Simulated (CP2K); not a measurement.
**C2H3FNSi (SMILES C[Si](F)C#N) at PM3**

Aim: the vertical ionisation energy of C2H3FNSi at PM3, from 2 runs. 

The calculation is run with CP2K 2026.2.

2 further runs of the same task are left out: 2 set aside as unsound or not needed.

## (1) The molecule

C2H3FNSi has 8 atoms, charge 0, and is taken as a doublet. SMILES: `C[Si](F)C#N`. Geometry: relaxed at GFN2-xTB.

Bond lengths: C1–Si2 1.886 Å, Si2–F3 1.623 Å, Si2–C4 1.839 Å, C4–N5 1.151 Å, C1–H6 1.089 Å, C1–H7 1.087 Å, C1–H8 1.086 Å. Angles: C1–Si2–F3 108.4°, C1–Si2–C4 118.2°, F3–Si2–C4 107.4°, Si2–C4–N5 169.9°, Si2–C1–H6 110.0°, Si2–C1–H7 111.2°, Si2–C1–H8 111.4°, H6–C1–H7 107.8°, H6–C1–H8 108.2°, H7–C1–H8 108.1°.

## (2) Energy and gradient at PM3

The input, job.inp:

```
&global
  project job
  run_type ENERGY_FORCE
  print_level MEDIUM
&end global
&force_eval
  method Quickstep
  &dft
    multiplicity 2
    spin_polarized T
    &qs
      method PM3
      eps_default 1.0E-10
      &se
        &coulomb
          cutoff [angstrom] 50
          rc_range [angstrom] 0
        &end coulomb
        &exchange
          cutoff [angstrom] 50
          rc_range [angstrom] 0
        &end exchange
      &end se
    &end qs
    &poisson
      periodic NONE
      poisson_solver ANALYTIC
    &end poisson
    &scf
      scf_guess ATOMIC
      eps_scf 1.0E-07
      max_scf 150
      &diagonalization
        algorithm STANDARD
      &end diagonalization
      &mixing
        method DIRECT_P_MIXING
        alpha 0.4
      &end mixing
    &end scf
    &print
      &moments
        periodic F
        reference COM
        max_moment 1
      &end moments
      &mo ON
        energies T
        occupation_numbers T
        ndigits 6
        &each
          qs_scf 0
        &end each
        add_last NUMERIC
      &end mo
      &hirshfeld OFF
      &end hirshfeld
    &end print
  &end dft
  &subsys
    &cell
      abc 13.8 13.6 14.1
      periodic NONE
    &end cell
    &coord
      C      6.004795     5.920790     8.025650
      Si     7.326745     7.214110     7.658050
      F      8.782345     6.552990     7.937590
      C      7.373415     7.955680     5.975650
      N      7.353055     8.593020     5.016880
      H      6.213815     5.006980     7.470810
      H      5.982525     5.670050     9.083120
      H      5.017655     6.271420     7.740720
    &end coord
  &end subsys
  &print
    &forces ON
    &end forces
  &end print
&end force_eval
```

On the command line:

```sh
$ OMP_NUM_THREADS=1 cp2k.psmp -i job.inp > job.out 2>&1
```

Standard output:

```text
CP2K| version string:                                       CP2K version 2026.2
[...]
 GLOBAL| Method name                                                        CP2K
[...]
 GLOBAL| Run type                                                   ENERGY_FORCE
[...]
                             - Atoms:                                          8
[...]
                             - Spherical basis functions:                     23
[...]
 Number of electrons:                                                         14
[...]
     1 P_Mix/Diag. 0.40E+00    0.0     0.48990110       -29.6083962848 -2.96E+01
[...]
    29 DIIS/Diag.  0.81E-07    0.0     0.00000007       -35.2501259185 -7.82E-14
  *** SCF run converged in    29 steps ***
  Core-core repulsion energy [eV]:                           1483.24957338791251
  Core Hamiltonian energy [eV]:                             -1570.77684131300998
  Two-electron integral energy [eV]:                        -1743.35487887287218
  Electronic energy [eV]:                                   -2442.45428074944630
  Total energy [eV]:                                         -959.20470736153368
  Atomic reference energy [eV]:                               956.61753315399824
  Heat of formation [kcal/mol]:                               -59.66165928930761
[...]
 SE_DIPOLE| Moment [Debye]          1.52957537       1.70660468      -2.61046838
 SE_DIPOLE| Derivative [a.u.]       0.00000000       0.00000000       0.00000000
 ENERGY| Total FORCE_EVAL ( QS ) energy [hartree]            -35.250125918547219
 FORCES| Atomic forces [hartree/bohr]
 FORCES|   Atom     x               y               z               |f|
 FORCES|      1  7.20000914E-03  1.09937770E-02 -6.22007960E-03   1.45393485E-02
 FORCES|      2  2.59341129E-02 -1.49892913E-02 -1.67878107E-02   3.43378458E-02
 FORCES|      3 -2.43863856E-02  1.39121537E-02 -2.67446895E-03   2.82027766E-02
 FORCES|      4 -5.84935948E-03 -1.77572045E-02  4.58366323E-02   4.95028300E-02
 FORCES|      5  8.36665531E-04  1.01498934E-02 -2.18120479E-02   2.40725108E-02
 FORCES|      6  6.55474502E-04 -4.03510984E-03 -2.33524216E-03   4.70798409E-03
 FORCES|      7  9.90663201E-04  6.36122217E-05  5.21457370E-03   5.30822371E-03
 FORCES|      8 -5.38118023E-03  1.66216935E-03 -1.22155671E-03   5.76299474E-03
 FORCES| Sum    -6.52256027E-16  5.89805982E-17 -3.81639165E-17
 FORCES| Total atomic force                                       6.56028292E-16
[...]
```

Run time: 0.3 s. Hardware: 1 thread of Arm Neoverse V1, shared host.

## (3) The singlet cation

The input, qs.inp:

```
&GLOBAL
    PROJECT_NAME qs
    RUN_TYPE ENERGY_FORCE
    PRINT_LEVEL MEDIUM
&END GLOBAL

&FORCE_EVAL
    METHOD QS
    &DFT
        CHARGE 1
        &QS
            METHOD PM3
            EPS_DEFAULT 1.0E-10
            &SE
                &COULOMB
                    CUTOFF [angstrom] 50
                    RC_RANGE [angstrom] 0
                &END COULOMB
                &EXCHANGE
                    CUTOFF [angstrom] 50
                    RC_RANGE [angstrom] 0
                &END EXCHANGE
            &END SE
        &END QS
        &POISSON
            PERIODIC NONE
            POISSON_SOLVER ANALYTIC
        &END POISSON
        &SCF
            SCF_GUESS ATOMIC
            EPS_SCF 1.0E-07
            MAX_SCF 30
            &OT
                MINIMIZER DIIS
                PRECONDITIONER FULL_SINGLE_INVERSE
            &END OT
            &OUTER_SCF
                EPS_SCF 1.0E-07
                MAX_SCF 8
            &END OUTER_SCF
        &END SCF
        &PRINT
            &MOMENTS
                PERIODIC F
                REFERENCE COM
                MAX_MOMENT 1
            &END MOMENTS
            &MO_CUBES
                NLUMO 1
                NHOMO -1
                WRITE_CUBE F
            &END MO_CUBES
            &HIRSHFELD OFF
            &END HIRSHFELD
        &END PRINT
    &END DFT
    &SUBSYS
        &CELL
            ABC 13.8 13.6 14.1
            PERIODIC NONE
        &END CELL
        &COORD
            C      6.004795     5.920790     8.025650
            Si     7.326745     7.214110     7.658050
            F      8.782345     6.552990     7.937590
            C      7.373415     7.955680     5.975650
            N      7.353055     8.593020     5.016880
            H      6.213815     5.006980     7.470810
            H      5.982525     5.670050     9.083120
            H      5.017655     6.271420     7.740720
        &END COORD
    &END SUBSYS
    &PRINT
        &FORCES ON
        &END FORCES
    &END PRINT
&END FORCE_EVAL
```

On the command line:

```sh
$ OMP_NUM_THREADS=1 cp2k.psmp -i qs.inp > qs.out 2>&1
```

Standard output:

```text
CP2K| version string:                                       CP2K version 2026.2
[...]
 GLOBAL| Method name                                                        CP2K
[...]
 GLOBAL| Run type                                                   ENERGY_FORCE
[...]
                             - Atoms:                                          8
[...]
                             - Spherical basis functions:                     23
[...]
 Number of electrons:                                                         26
[...]
     1 OT DIIS     0.80E-01    0.0     0.29719546       -30.1196225765 -3.01E+01
[...]
    19 OT DIIS     0.80E-01    0.0     0.00000007       -34.9472687965 -2.07E-12
  *** SCF run converged in    19 steps ***
  Core-core repulsion energy [eV]:                           1483.24957338791251
  Core Hamiltonian energy [eV]:                             -1541.84990221125508
  Two-electron integral energy [eV]:                        -1784.72643427134426
  Electronic energy [eV]:                                   -2434.21311934692721
  Total energy [eV]:                                         -950.96354595901494
  Atomic reference energy [eV]:                               956.61753315399824
  Heat of formation [kcal/mol]:                               130.38405248116217
[...]
 SE_DIPOLE| Moment [Debye]          2.37070804      -0.09183447      -5.15343301
 SE_DIPOLE| Derivative [a.u.]       0.00000000       0.00000000       0.00000000
 *** WARNING in qs_scf_post_se.F:140 :: Printing of MO cube files not ***
 *** implemented for Semi-Empirical method.                           ***
 ENERGY| Total FORCE_EVAL ( QS ) energy [hartree]            -34.947268796470901
 FORCES| Atomic forces [hartree/bohr]
 FORCES|   Atom     x               y               z               |f|
 FORCES|      1  4.04949590E-03  3.27656043E-02  9.85081712E-03   3.44531833E-02
 FORCES|      2  4.67763803E-02 -6.26913701E-02 -5.21073922E-02   9.39862648E-02
 FORCES|      3 -4.47519786E-02  3.43661196E-02  1.41690363E-03   5.64426911E-02
 FORCES|      4 -6.69368664E-03 -6.70438072E-03  6.81231923E-02   6.87788012E-02
 FORCES|      5  1.11755767E-03  7.93500972E-03 -2.52165934E-02   2.64592119E-02
 FORCES|      6  7.32397989E-03 -3.73245448E-03 -6.78508740E-03   1.06587668E-02
 FORCES|      7 -7.34472479E-04 -2.75515021E-03  6.29291841E-03   6.90877157E-03
 FORCES|      8 -7.08727605E-03  8.16621942E-04 -1.57475850E-03   7.30590293E-03
 FORCES| Sum     1.52655666E-16 -1.87350135E-16 -2.22044605E-16
 FORCES| Total atomic force                                       3.28188410E-16
[...]
```

Wall time 0.64 s (1 thread of Arm Neoverse V1, shared host).

## (4) What came out

At PM3:

| quantity | value |
| --- | --- |
| doublet C2H3FNSi: total energy | -35.25013 Eh |
| doublet C2H3FNSi: dipole moment | 3.47 D |
| doublet C2H3FNSi: HOMO energy (highest over α and β) | -8.36 eV |
| doublet C2H3FNSi: heat of formation at this unrelaxed shape | -59.7 kcal/mol |
| doublet C2H3FNSi: largest force on an atom | 2.546 eV/Å |
| singlet cation: total energy | -34.94727 Eh |
| singlet cation: heat of formation at this unrelaxed shape | 130.4 kcal/mol |
| singlet cation: largest force on an atom | 4.833 eV/Å |
| vertical ionisation energy (to the singlet cation) | 8.241 eV |

What this shows: Removing an electron at fixed nuclei costs 8.24 eV (190 kcal/mol). The largest force (doublet C2H3FNSi) is 2.55 eV/Å: the shape isn't a stationary point for this species at this level. Only the singlet of the ionised species was computed; a triplet could lie lower.
